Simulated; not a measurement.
# SiGeO4: a closer look at a trial structure, part 3 of 3

Aim: for this structure of SiGeO4, compute bands, density of states and charges, tighten the relaxation and test it by its phonons.

DFT PBE, scalar-relativistic, plane waves, PAW. The steps go on from the part before.

## (4) Phonon dispersion

The input, input.yaml:

```yaml
crystal:
  lattice:
    - [5.4663119351, 0.0, 0.0]
    - [-2.7331559676, 4.7339650008, 0.0]
    - [0.0, 0.0, 8.922511777]
  atoms:
    - { symbol: Si, position: [0.3333333333, 0.6666666667, 0.9375033642] }
    - { symbol: Si, position: [0.6666666667, 0.3333333333, 0.4375033642] }
    - { symbol: Ge, position: [0.6666666667, 0.3333333333, 0.0623812564] }
    - { symbol: Ge, position: [0.3333333333, 0.6666666667, 0.5623812564] }
    - { symbol: O, position: [0.0114530789, 0.5057265394, 0.9979168824] }
    - { symbol: O, position: [0.4942734606, 0.5057265394, 0.9979168824] }
    - { symbol: O, position: [0.4942734606, 0.9885469211, 0.9979168824] }
    - { symbol: O, position: [0.3333333333, 0.6666666667, 0.7563647222] }
    - { symbol: O, position: [0.6666666667, 0.3333333333, 0.2563647222] }
    - { symbol: O, position: [0.5057265394, 0.0114530789, 0.4979168824] }
    - { symbol: O, position: [0.5057265394, 0.4942734606, 0.4979168824] }
    - { symbol: O, position: [0.9885469211, 0.4942734606, 0.4979168824] }
basis:
  ecutwfc: 420
kpoints:
  mp_grid: { grid: [6, 6, 4] }
hamiltonian:
  xc: pbe
scf:
  occupations: { method: fixed }
output:
  eigenvalues: true
phonons:
  method: dfpt
  dielectric: true
  rigid_motions: translations
  qmesh: [2, 2, 1]
  temperatures: { t_max: 1000, t_step: 100 }
  qpath:
    path:
      - [[0.0, 0.0, 0.0], [0.5, 0.0, 0.0], [0.33333333, 0.33333333, 0.0], [0.0, 0.0, 0.0], [0.0, 0.0, 0.5], [0.5, 0.0, 0.5], [0.33333333, 0.33333333, 0.5], [0.0, 0.0, 0.5]]
      - [[0.5, 0.0, 0.5], [0.5, 0.0, 0.0]]
      - [[0.33333333, 0.33333333, 0.5], [0.33333333, 0.33333333, 0.0]]
    npoints: 8
```

The run is started by

```
dft run input.yaml --threads 1 --pin off --max-ram 2560MiB --backend cpu --events-out ev --progress --plain --runs-dir out
```

The program printed:

```text
Warning: phonons: the dynamical matrix that this run interpolates holds no multipole term above the dipole-dipole one, and a site of this crystal is no centre of inversion, so its interpolated transverse optical and acoustic branches and sound speeds can stay off near Gamma, and the density of states and the thermodynamics with them. What a run solves at a wave vector of phonons.qpoints, Gamma apart, where the deck admits one, is free of this, and under fd what a larger phonons.supercell samples
Warning: RAYON_NUM_THREADS=1 ignored (pool sized by the plan → 1); use --threads N
Engine: dft, aarch64-unknown-linux-gnu
Pseudopotentials: kind: paw
Pseudopotential: Si, paw, valence charge 4, recommended cutoff 420 eV (normal), Si.paw
Pseudopotential: Ge, paw, valence charge 14, recommended cutoff 420 eV (normal), Ge.paw
Pseudopotential: O, paw, valence charge 6, recommended cutoff 420 eV (normal), O.paw
Functional definition: PBE
  parameter kappa = 0.804
  parameter beta = 0.06672455060314922
  exchange = pbe_x(kappa = kappa, mu = beta*pi^2/3)
  correlation = pbe_c(beta = beta)
Crystal: 12 atoms, lattice volume = 230.891 Å³
Basis set: ecut = 420 eV, 4523 PW (Γ), exchange–correlation on 80×80×120 points (8 copies of the dense FFT grid, shifted against one another)
Bands: 54, of which v1, the nominal top of the filled ones, is band 42 counted from 1 (41 counted from 0)
Symmetry: 12 space group operations
k-points: 76 of 144 (irreducible under 1 space group operation, time reversal used)
Non-local potential: Si, projectors of the file, l = 0: 2, l = 1: 2, l = 2: 2
Non-local potential: Ge, projectors of the file, l = 0: 2, l = 1: 2, l = 2: 3, l = 3: 1
Non-local potential: O, projectors of the file, l = 0: 2, l = 1: 2, l = 2: 1
PAW form: soft (Blöchl's): semilocal exchange-correlation on the pseudo side does not see the compensation charge
PAW one-centre angular grid: Si, 110 points (default); XC on 64 Gauss nodes
PAW one-centre angular grid: Ge, 590 points (default); XC on 64 Gauss nodes
PAW one-centre angular grid: O, 110 points (default); XC on 64 Gauss nodes
Initial density: superposition of atomic densities (neutral atoms: chi_scale 0, normalization atom), corrected by the library's trained network
Initial wavefunctions: pseudopotential atomic-orbital guess
Functional: x = pbe(κ = 0.804, μ = 0.2195149727645171), c = pbe(β = 0.06672455060314922)
SCF iter   1: F=—  HF=-14406.639834 eV  |F-HF|=—  |Δ(HF+E_count)|=         —  Δρ=2.10e-3  dr2=1.04e-2  ethr=1.77e-3  ⟨swp⟩=4.0  Hψ=15865  notcnv=0  defer=754
preconditioner: auto → Resta (q_TF=auto, 2.305 Å⁻¹)  ε∞=2.4  [insulator: Δε(μ)=4.026 eV  Ē_g=19.204 eV  n_scr=42 (ndim 8)  ℏωp=22.4 eV  f_vac=0.382  ε∞_Penn≈2.4  vacuum switching on, ρ_ref=2.7e-2 e/Å³]
SCF iter   2: F=—  HF=-14406.638201 eV  |F-HF|=—  |Δ(HF+E_count)|=   1.63e-3  Δρ=7.26e-4  dr2=8.25e-4  ethr=1.24e-5  ⟨swp⟩=3.0  Hψ=6882  notcnv=0  defer=760
SCF iter   3: F=—  HF=-14406.638302 eV  |F-HF|=—  |Δ(HF+E_count)|=   1.00e-4  Δρ=3.01e-4  dr2=1.09e-4  ethr=9.82e-7  ⟨swp⟩=2.0  Hψ=5555  notcnv=0  defer=760
SCF iter   4: F=—  HF=-14406.638349 eV  |F-HF|=—  |Δ(HF+E_count)|=   4.72e-5  Δρ=8.55e-5  dr2=6.03e-6  ethr=1.30e-7  ⟨swp⟩=2.2  Hψ=6158  notcnv=0  defer=760
SCF iter   5: F=—  HF=-14406.638462 eV  |F-HF|=—  |Δ(HF+E_count)|=   1.13e-4  Δρ=1.46e-5  dr2=3.13e-7  ethr=7.18e-9  ⟨swp⟩=2.1  Hψ=6679  notcnv=0  defer=758
SCF iter   6: F=—  HF=-14406.638463 eV  |F-HF|=—  |Δ(HF+E_count)|=   2.56e-7  Δρ=5.92e-6  dr2=4.67e-8  ethr=3.72e-10  ⟨swp⟩=2.0  Hψ=6779  notcnv=0  defer=758
SCF iter   7: F=—  HF=-14406.638463 eV  |F-HF|=—  |Δ(HF+E_count)|=   7.76e-8  Δρ=4.72e-6  dr2=3.85e-8  ethr=5.56e-11  ⟨swp⟩=2.0  Hψ=6022  notcnv=0  defer=758
SCF iter   8: F=—  HF=-14406.638463 eV  |F-HF|=—  |Δ(HF+E_count)|=   8.26e-9  Δρ=5.20e-7  dr2=7.64e-10  ethr=4.59e-11  ⟨swp⟩=2.0  Hψ=5731  notcnv=0  defer=758
SCF iter   9: F=-14406.638463 eV  HF=-14406.638463 eV  |F-HF|=4.00e-11  |Δ(HF+E_count)|=  1.38e-10  Δρ=1.41e-7  dr2=2.75e-11  ethr=1.00e-12  ⟨swp⟩=17.2  Hψ=29574  notcnv=0
SCF 1 converged in 9 iterations: F = -14406.638463 eV  dr2 = 2.75e-11
DFPT response loops at Γ: preconditioner auto → none (the input reference at scf.mixing.eps_inf says where Resta's filter doesn't serve); β = 0.50; Broyden in place of MSR1
the run's response loops start from zero, take more passes and end by a threshold: the memory limit or budget leaves too little room for the subspace of the ground state's own states beside the solves, or none could be made (phonons.method)
```

It took 40 min on 1 thread of Arm Neoverse V1, shared host.

The run hit its time limit, so its numbers aren't used.

## (5) Zone-centre modes

input.yaml, as its differences from that of step 4:

```diff
@@ -32,9 +32 @@
   rigid_motions: translations
-  qmesh: [2, 2, 1]
-  temperatures: { t_max: 1000, t_step: 100 }
-  qpath:
-    path:
-      - [[0.0, 0.0, 0.0], [0.5, 0.0, 0.0], [0.33333333, 0.33333333, 0.0], [0.0, 0.0, 0.0], [0.0, 0.0, 0.5], [0.5, 0.0, 0.5], [0.33333333, 0.33333333, 0.5], [0.0, 0.0, 0.5]]
-      - [[0.5, 0.0, 0.5], [0.5, 0.0, 0.0]]
-      - [[0.33333333, 0.33333333, 0.5], [0.33333333, 0.33333333, 0.0]]
-    npoints: 8
```

The run is started by

```
dft run input.yaml --threads 1 --pin off --max-ram 2560MiB --backend cpu --events-out ev --progress --plain --runs-dir out
```

The program printed:

```text
Warning: RAYON_NUM_THREADS=1 ignored (pool sized by the plan → 1); use --threads N
Engine: dft, aarch64-unknown-linux-gnu
Pseudopotentials: kind: paw
Pseudopotential: Si, paw, valence charge 4, recommended cutoff 420 eV (normal), Si.paw
Pseudopotential: Ge, paw, valence charge 14, recommended cutoff 420 eV (normal), Ge.paw
Pseudopotential: O, paw, valence charge 6, recommended cutoff 420 eV (normal), O.paw
Functional definition: PBE
  parameter kappa = 0.804
  parameter beta = 0.06672455060314922
  exchange = pbe_x(kappa = kappa, mu = beta*pi^2/3)
  correlation = pbe_c(beta = beta)
Crystal: 12 atoms, lattice volume = 230.891 Å³
Basis set: ecut = 420 eV, 4523 PW (Γ), exchange–correlation on 80×80×120 points (8 copies of the dense FFT grid, shifted against one another)
Bands: 54, of which v1, the nominal top of the filled ones, is band 42 counted from 1 (41 counted from 0)
Symmetry: 12 space group operations
k-points: 76 of 144 (irreducible under 1 space group operation, time reversal used)
Non-local potential: Si, projectors of the file, l = 0: 2, l = 1: 2, l = 2: 2
Non-local potential: Ge, projectors of the file, l = 0: 2, l = 1: 2, l = 2: 3, l = 3: 1
Non-local potential: O, projectors of the file, l = 0: 2, l = 1: 2, l = 2: 1
PAW form: soft (Blöchl's): semilocal exchange-correlation on the pseudo side does not see the compensation charge
PAW one-centre angular grid: Si, 110 points (default); XC on 64 Gauss nodes
PAW one-centre angular grid: Ge, 590 points (default); XC on 64 Gauss nodes
PAW one-centre angular grid: O, 110 points (default); XC on 64 Gauss nodes
Initial density: superposition of atomic densities (neutral atoms: chi_scale 0, normalization atom), corrected by the library's trained network
Initial wavefunctions: pseudopotential atomic-orbital guess
Functional: x = pbe(κ = 0.804, μ = 0.2195149727645171), c = pbe(β = 0.06672455060314922)
SCF iter   1: F=—  HF=-14406.639834 eV  |F-HF|=—  |Δ(HF+E_count)|=         —  Δρ=2.10e-3  dr2=1.04e-2  ethr=1.77e-3  ⟨swp⟩=4.0  Hψ=15865  notcnv=0  defer=754
preconditioner: auto → Resta (q_TF=auto, 2.305 Å⁻¹)  ε∞=2.4  [insulator: Δε(μ)=4.026 eV  Ē_g=19.204 eV  n_scr=42 (ndim 8)  ℏωp=22.4 eV  f_vac=0.382  ε∞_Penn≈2.4  vacuum switching on, ρ_ref=2.7e-2 e/Å³]
SCF iter   2: F=—  HF=-14406.638201 eV  |F-HF|=—  |Δ(HF+E_count)|=   1.63e-3  Δρ=7.26e-4  dr2=8.25e-4  ethr=1.24e-5  ⟨swp⟩=3.0  Hψ=6882  notcnv=0  defer=760
SCF iter   3: F=—  HF=-14406.638302 eV  |F-HF|=—  |Δ(HF+E_count)|=   1.00e-4  Δρ=3.01e-4  dr2=1.09e-4  ethr=9.82e-7  ⟨swp⟩=2.0  Hψ=5555  notcnv=0  defer=760
SCF iter   4: F=—  HF=-14406.638349 eV  |F-HF|=—  |Δ(HF+E_count)|=   4.72e-5  Δρ=8.55e-5  dr2=6.03e-6  ethr=1.30e-7  ⟨swp⟩=2.2  Hψ=6158  notcnv=0  defer=760
SCF iter   5: F=—  HF=-14406.638462 eV  |F-HF|=—  |Δ(HF+E_count)|=   1.13e-4  Δρ=1.46e-5  dr2=3.13e-7  ethr=7.18e-9  ⟨swp⟩=2.1  Hψ=6679  notcnv=0  defer=758
SCF iter   6: F=—  HF=-14406.638463 eV  |F-HF|=—  |Δ(HF+E_count)|=   2.56e-7  Δρ=5.92e-6  dr2=4.67e-8  ethr=3.72e-10  ⟨swp⟩=2.0  Hψ=6779  notcnv=0  defer=758
SCF iter   7: F=—  HF=-14406.638463 eV  |F-HF|=—  |Δ(HF+E_count)|=   7.76e-8  Δρ=4.72e-6  dr2=3.85e-8  ethr=5.56e-11  ⟨swp⟩=2.0  Hψ=6022  notcnv=0  defer=758
SCF iter   8: F=—  HF=-14406.638463 eV  |F-HF|=—  |Δ(HF+E_count)|=   8.26e-9  Δρ=5.20e-7  dr2=7.64e-10  ethr=4.59e-11  ⟨swp⟩=2.0  Hψ=5731  notcnv=0  defer=758
SCF iter   9: F=-14406.638463 eV  HF=-14406.638463 eV  |F-HF|=4.00e-11  |Δ(HF+E_count)|=  1.38e-10  Δρ=1.41e-7  dr2=2.75e-11  ethr=1.00e-12  ⟨swp⟩=17.2  Hψ=29574  notcnv=0
SCF 1 converged in 9 iterations: F = -14406.638463 eV  dr2 = 2.75e-11
DFPT response loops at Γ: preconditioner auto → none (the input reference at scf.mixing.eps_inf says where Resta's filter doesn't serve); β = 0.50; Broyden in place of MSR1
the run's response loops start from zero, take more passes and end by a threshold: the memory limit or budget leaves too little room for the subspace of the ground state's own states beside the solves, or none could be made (phonons.method)
```

It took 13 min on 1 thread of Arm Neoverse V1, shared host.

Time ran out before the run ended; nothing from it is used below.

## (6) What came out

The summary covers parts 1 to 3.

| quantity | value |
| --- | --- |
| gap | 4.04 eV, direct on the path |

**Reading.** The gap is 4.04 eV, with the valence top at Γ and the conduction bottom at Γ on the path. Of the projected weight, the top eV of the valence band is O 2p (98 %), and the lowest eV of the conduction band Ge 4s (40 %) and O 2s (26 %).
